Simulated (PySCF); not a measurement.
# C₆H₁₀OSi: a tour of settings, part 2 of 4

PySCF 2.14.0. Atoms count from 0. Earlier steps stand in the parts before.

## 4. Spin-spin couplings: OLYP/def2-SVPD

Job settings and geometry (Å):

```
{"job": {"kind": "j", "xc": "OLYP", "basis": "def2-SVPD", "scf": {"guess": "vsap"}}, "charge": 0, "multiplicity": 1}
C     -2.832741     0.827350     0.517128
O     -2.283162    -0.389888     0.065718
C     -0.935796    -0.469055    -0.029613
C     -0.019141     0.472044     0.250052
C      1.366990     0.068295     0.040736
C      2.448198     1.058156     0.329456
C      1.565750    -1.186674    -0.403482
Si    -0.075336    -2.062295    -0.624167
H     -3.912824     0.691159     0.525346
H     -2.571291     1.650519    -0.155218
H     -2.484453     1.066020     1.527009
H     -0.227366     1.470192     0.606559
H      3.429661     0.633887     0.132533
H      2.402646     1.371305     1.372706
H      2.317990     1.946752    -0.288427
H      2.555740    -1.571691    -0.585434
H     -0.432997    -2.388185    -2.004964
H     -0.320627    -3.181573     0.285745
```

Level: OLYP/def2-SVPD indirect spin-spin coupling, non-relativistic, gas phase.

Output:

```text
final grid: 144104 points
cycle   1  E = -567.6856287834  dE =  2.917e+01  |g| = 8.353e+00  |ddm| = 1.531e+02
cycle   2  E = -538.7648301623  dE =  2.892e+01  |g| = 1.205e+01  |ddm| = 2.051e+02
cycle   3  E = -585.7990591027  dE = -4.703e+01  |g| = 5.615e+00  |ddm| = 1.446e+02
cycle   4  E = -576.7462193436  dE =  9.053e+00  |g| = 6.954e+00  |ddm| = 3.215e+01
cycle   5  E = -596.4851915495  dE = -1.974e+01  |g| = 2.631e+00  |ddm| = 3.690e+01
cycle   6  E = -596.2141548467  dE =  2.710e-01  |g| = 2.987e+00  |ddm| = 2.134e+01
cycle   7  E = -598.7178780205  dE = -2.504e+00  |g| = 8.183e-01  |ddm| = 6.294e+00
cycle   8  E = -598.5713416703  dE =  1.465e-01  |g| = 1.072e+00  |ddm| = 4.480e+00
cycle   9  E = -598.8936655619  dE = -3.223e-01  |g| = 1.853e-01  |ddm| = 2.168e+00
cycle  10  E = -598.9021880292  dE = -8.522e-03  |g| = 1.078e-01  |ddm| = 6.198e-01
cycle  11  E = -598.9042057740  dE = -2.018e-03  |g| = 6.127e-02  |ddm| = 2.815e-01
cycle  12  E = -598.9052863513  dE = -1.081e-03  |g| = 1.058e-02  |ddm| = 1.468e-01
cycle  13  E = -598.9053157648  dE = -2.941e-05  |g| = 2.817e-03  |ddm| = 2.710e-02
cycle  14  E = -598.9053176351  dE = -1.870e-06  |g| = 1.260e-03  |ddm| = 9.827e-03
cycle  15  E = -598.9053179971  dE = -3.620e-07  |g| = 4.377e-04  |ddm| = 3.460e-03
cycle  16  E = -598.9053180369  dE = -3.983e-08  |g| = 1.218e-04  |ddm| = 1.039e-03
cycle  17  E = -598.9053180407  dE = -3.814e-09  |g| = 4.030e-05  |ddm| = 3.154e-04
cycle  18  E = -598.9053180408  dE = -1.207e-10  |g| = 3.255e-05  |ddm| = 1.331e-04
cycle  19  E = -598.9053180411  dE = -2.512e-10  |g| = 9.251e-06  |ddm| = 9.087e-05
converged SCF energy = -598.9053180411

Indirect spin-spin couplings (Hz)
  i      j    bonds     total        FC       PSO       DSO        SD
  0 C    1 O    1     33.414    33.881    -0.345    -0.121         -
  0 C    2 C    2     -7.484    -7.082    -0.374    -0.028         -
  0 C    3 C    3      8.922     9.000    -0.111     0.033         -
  0 C    4 C    4      0.258     0.265     0.033    -0.040         -
  0 C    6 C    4      0.746     0.791     0.015    -0.060         -
  0 C    7 Si   3     -5.963    -5.782    -0.097     0.054    -0.138
  0 C    8 H    1    174.954   174.029     0.175     0.750         -
  0 C    9 H    1    168.179   167.246     0.122     0.810         -
  0 C   10 H    1    168.203   167.271     0.122     0.810         -
  0 C   11 H    4      0.539     0.441    -0.205     0.302         -
  0 C   15 H    5      0.977     1.081     0.173    -0.277         -
  0 C   16 H    4     -0.486    -0.399     0.145    -0.231         -
  0 C   17 H    4     -0.483    -0.397     0.145    -0.231         -
  1 O    2 C    1     45.529    41.137     4.556    -0.165         -
  1 O    3 C    2      4.291     1.896     2.380     0.016         -
  1 O    4 C    3     -2.370    -2.217    -0.187     0.034         -
  1 O    6 C    3     -4.732    -4.953     0.186     0.035         -
  1 O    7 Si   2     19.882    19.879    -0.068     0.003     0.068
  1 O    8 H    2    -12.157   -11.701    -0.515     0.058         -
  1 O    9 H    2     -1.468    -0.949    -0.631     0.113         -
  1 O   10 H    2     -1.467    -0.948    -0.631     0.113         -
  1 O   11 H    3     -3.733    -4.121     0.333     0.055         -
  1 O   12 H    5     -0.186    -0.224    -0.100     0.138         -
  1 O   13 H    5      0.336     0.307    -0.062     0.091         -
  1 O   14 H    5      0.336     0.306    -0.062     0.091         -
  1 O   15 H    4     -0.783    -0.881    -0.090     0.188         -
  1 O   16 H    3      0.122     0.127    -0.019     0.014         -
  1 O   17 H    3      0.113     0.118    -0.018     0.013         -
  2 C    3 C    1    156.576   163.234    -6.973     0.315         -
  2 C    4 C    2     10.018     9.888     0.066     0.064         -
  2 C    5 C    3      6.659     6.593     0.116    -0.050         -
  2 C    6 C    2     16.514    16.436     0.016     0.061         -
  2 C    7 Si   1    -81.409   -81.121     0.704    -0.146    -0.846
  2 C    8 H    3     13.263    13.554     0.255    -0.546         -
  2 C    9 H    3      1.823     1.951    -0.149     0.021         -
  2 C   10 H    3      1.838     1.965    -0.149     0.023         -
  2 C   11 H    2     -6.312    -4.979    -1.086    -0.248         -
  2 C   12 H    4      1.903     1.990     0.177    -0.264         -
  2 C   13 H    4     -1.439    -1.430     0.149    -0.157         -
  2 C   14 H    4     -1.436    -1.427     0.149    -0.157         -
  2 C   15 H    3      5.780     5.799     0.335    -0.354         -
  2 C   16 H    2      1.033     1.204    -0.123    -0.049         -
  2 C   17 H    2      1.044     1.216    -0.123    -0.048         -
  3 C    4 C    1    113.984   115.819    -2.137     0.302         -
  3 C    5 C    2      7.602     7.719    -0.135     0.018         -
  3 C    6 C    2      2.058     1.961     0.082     0.015         -
  3 C    7 Si   2    -18.114   -18.254     0.170    -0.006    -0.024
  3 C    8 H    4      0.257     0.448     0.149    -0.340         -
  3 C    9 H    4      1.081     1.044    -0.211     0.248         -
  3 C   10 H    4      1.073     1.035    -0.211     0.248         -
  3 C   11 H    1    189.493   187.933     0.410     1.150         -
  3 C   12 H    3     10.105    10.260     0.216    -0.371         -
  3 C   13 H    3      3.221     3.232    -0.107     0.096         -
  3 C   14 H    3      3.221     3.231    -0.108     0.097         -
  3 C   15 H    3     11.657    11.912     0.203    -0.458         -
  3 C   16 H    3      1.417     1.667     0.043    -0.294         -
  3 C   17 H    3      1.414     1.665     0.044    -0.294         -
  4 C    5 C    1     80.063    81.066    -1.239     0.236         -
  4 C    6 C    1    144.084   151.592    -7.766     0.259         -
  4 C    7 Si   2     -3.827    -3.927     0.136    -0.011    -0.024
  4 C    8 H    5     -0.168    -0.086     0.184    -0.266         -
  4 C    9 H    5     -0.542    -0.523     0.053    -0.072         -
  4 C   10 H    5     -0.541    -0.523     0.053    -0.071         -
  4 C   11 H    2     -0.673    -0.253    -0.320    -0.099         -
  4 C   12 H    2     -7.119    -6.794    -0.266    -0.059         -
  4 C   13 H    2    -12.086   -12.065    -0.004    -0.017         -
  4 C   14 H    2    -12.115   -12.093    -0.006    -0.016         -
  4 C   15 H    2     -6.784    -5.041    -1.452    -0.291         -
  4 C   16 H    3      5.544     5.822     0.002    -0.280         -
  4 C   17 H    3      5.558     5.836     0.003    -0.280         -
  5 C    6 C    2     -0.171     0.156    -0.300    -0.026         -
  5 C    7 Si   3     -8.770    -8.682    -0.103     0.047    -0.033
  5 C   11 H    3      3.237     3.184    -0.051     0.104         -
  5 C   12 H    1    150.789   149.184     0.921     0.683         -
  5 C   13 H    1    145.852   144.161     0.997     0.694         -
  5 C   14 H    1    145.775   144.083     0.997     0.694         -
  5 C   15 H    3      8.485     8.573    -0.081    -0.007         -
  5 C   16 H    4     -0.313    -0.196     0.129    -0.246         -
  5 C   17 H    4     -0.310    -0.194     0.129    -0.246         -
  6 C    7 Si   1    -76.464   -77.150     1.508    -0.109    -0.713
  6 C    8 H    5      0.185     0.277     0.177    -0.268         -
  6 C    9 H    5      0.422     0.496     0.105    -0.178         -
  6 C   10 H    5      0.420     0.494     0.104    -0.178         -
  6 C   11 H    3      8.818     9.012     0.279    -0.473         -
  6 C   12 H    3      5.693     5.857    -0.259     0.095         -
  6 C   13 H    3      7.812     7.951     0.182    -0.322         -
  6 C   14 H    3      7.797     7.937     0.182    -0.322         -
  6 C   15 H    1    191.402   190.129     0.323     0.949         -
  6 C   16 H    2      2.295     2.561    -0.057    -0.210         -
  6 C   17 H    2      2.315     2.582    -0.056    -0.211         -
  7 Si   9 H    4      0.549     0.578    -0.140     0.165    -0.054
  7 Si  10 H    4      0.548     0.577    -0.140     0.164    -0.054
  7 Si  11 H    3     -9.370    -9.564    -0.180     0.323     0.052
  7 Si  13 H    4      1.275     1.214    -0.144     0.181     0.024
  7 Si  14 H    4      1.279     1.217    -0.144     0.181     0.024
  7 Si  15 H    2     -8.757    -8.717     0.029     0.206    -0.275
  7 Si  16 H    1   -177.339  -177.775     0.841    -0.285    -0.119
  7 Si  17 H    1   -177.465  -177.901     0.841    -0.285    -0.119
  8 H    9 H    2    -12.910   -12.324     1.951    -2.537         -
  8 H   10 H    2    -12.898   -12.311     1.952    -2.538         -
  8 H   11 H    5     -0.258     0.039     0.827    -1.123         -
  8 H   12 H    7     -0.231     0.001     0.634    -0.866         -
  8 H   13 H    7     -0.151     0.009     0.472    -0.631         -
  8 H   14 H    7     -0.151     0.009     0.472    -0.631         -
  8 H   15 H    6     -0.171     0.170     0.714    -1.055         -
  8 H   16 H    5     -0.214     0.006     0.481    -0.701         -
  8 H   17 H    5     -0.212     0.006     0.480    -0.699         -
  9 H   10 H    2    -11.128   -10.647     1.825    -2.306         -
  9 H   12 H    7     -0.177    -0.016     0.463    -0.624         -
  9 H   15 H    6     -0.514    -0.215     0.610    -0.909         -
 10 H   12 H    7     -0.177    -0.017     0.463    -0.624         -
 10 H   15 H    6     -0.513    -0.214     0.609    -0.908         -
 11 H   13 H    4      0.162    -0.142    -0.582     0.886         -
 11 H   14 H    4      0.157    -0.148    -0.584     0.889         -
 11 H   15 H    4      0.596     1.195     1.270    -1.870         -
 11 H   16 H    4     -0.198     0.471     0.809    -1.478         -
 11 H   17 H    4     -0.195     0.475     0.809    -1.478         -
 12 H   13 H    2    -13.876   -13.435     2.145    -2.586         -
 12 H   14 H    2    -13.866   -13.424     2.145    -2.587         -
 12 H   15 H    4      0.290    -0.188    -1.053     1.531         -
 12 H   16 H    5     -0.340     0.014     0.430    -0.784         -
 12 H   17 H    5     -0.340     0.015     0.431    -0.785         -
 13 H   14 H    2    -16.605   -16.240     2.103    -2.468         -
 13 H   15 H    4     -2.299    -2.034     0.829    -1.094         -
 13 H   16 H    5      0.515     1.018     0.641    -1.144         -
 13 H   17 H    5      2.232     2.530     0.382    -0.681         -
 14 H   15 H    4     -2.296    -2.031     0.831    -1.097         -
 14 H   16 H    5      2.227     2.525     0.382    -0.681         -
 14 H   17 H    5      0.513     1.016     0.641    -1.144         -
 15 H   16 H    3     -0.389     0.126     0.450    -0.964         -
 15 H   17 H    3     -0.389     0.127     0.450    -0.965         -
 16 H   17 H    2      3.227     4.874     0.498    -2.146         -
```

Run time: 54 s. Hardware: 1 thread of AMD EPYC 9R14, shared host; peak memory 0.78 GiB.

The basis is not made for couplings: without tight functions at the nuclei these values are rough.

A choice of the couplings up to four bonds, sorted by the number of bonds, with means over like pairs; isotopes 13C, 1H, 17O, 29Si:

```csv
pair,bonds,J (Hz),Fermi contact (Hz),dihedral (°)
C6–H15,1,191.4,190.1,–
C3–H11,1,189.5,187.9,–
Si7–H16,1,-177.4,-177.8,–
C0–H8,1,170.4,169.5,–
C2–C3,1,156.6,163.2,–
C5–H12,1,147.5,145.8,–
C4–C6,1,144.1,151.6,–
C3–C4,1,114.0,115.8,–
C2–Si7,1,-81.4,-81.1,–
O1–Si7,2,19.9,19.9,–
C3–Si7,2,-18.1,-18.3,–
C2–C6,2,16.5,16.4,–
H12–H13,2,-14.8,-14.4,–
H8–H9,2,-12.3,-11.8,–
C4–H12,2,-10.4,-10.3,–
C2–C4,2,10.0,9.9,–
Si7–H15,2,-8.8,-8.7,–
C3–C5,2,7.6,7.7,–
C3–H15,3,11.7,11.9,-180
Si7–H11,3,-9.4,-9.6,-180
C0–C3,3,8.9,9.0,0
C6–H11,3,8.8,9.0,180
C5–Si7,3,-8.8,-8.7,180
C5–H15,3,8.5,8.6,0
C6–H12,3,7.1,7.2,–
C2–C5,3,6.7,6.6,-180
C0–Si7,3,-6.0,-5.8,180
H12–H15,4,-1.4,-1.4,–
```

The spin-dipole term was solved for some atoms only; pairs without it lack that part.

The response was solved for the nuclei of C, H, Si alone, so couplings that need other nuclei can be missing.

Quadrupole couplings from the field gradients of the same density:

```
atom  isotope  eQq/h (MHz)     η
  O1      17O        -10.0  0.58
```

Joined with the shifts from before (PBE0/pcSseg-1, unscaled), the couplings predict the line list below for 600 MHz.

1H NMR δ 5.51 (s, 1H), 4.92 (q, J = 1.4 Hz, 1H), 4.58 (s, 2H), 3.76 (s, 3H), 2.08 (d, J = 1.4 Hz, 3H).

(Part 2 of 4 ends here.)
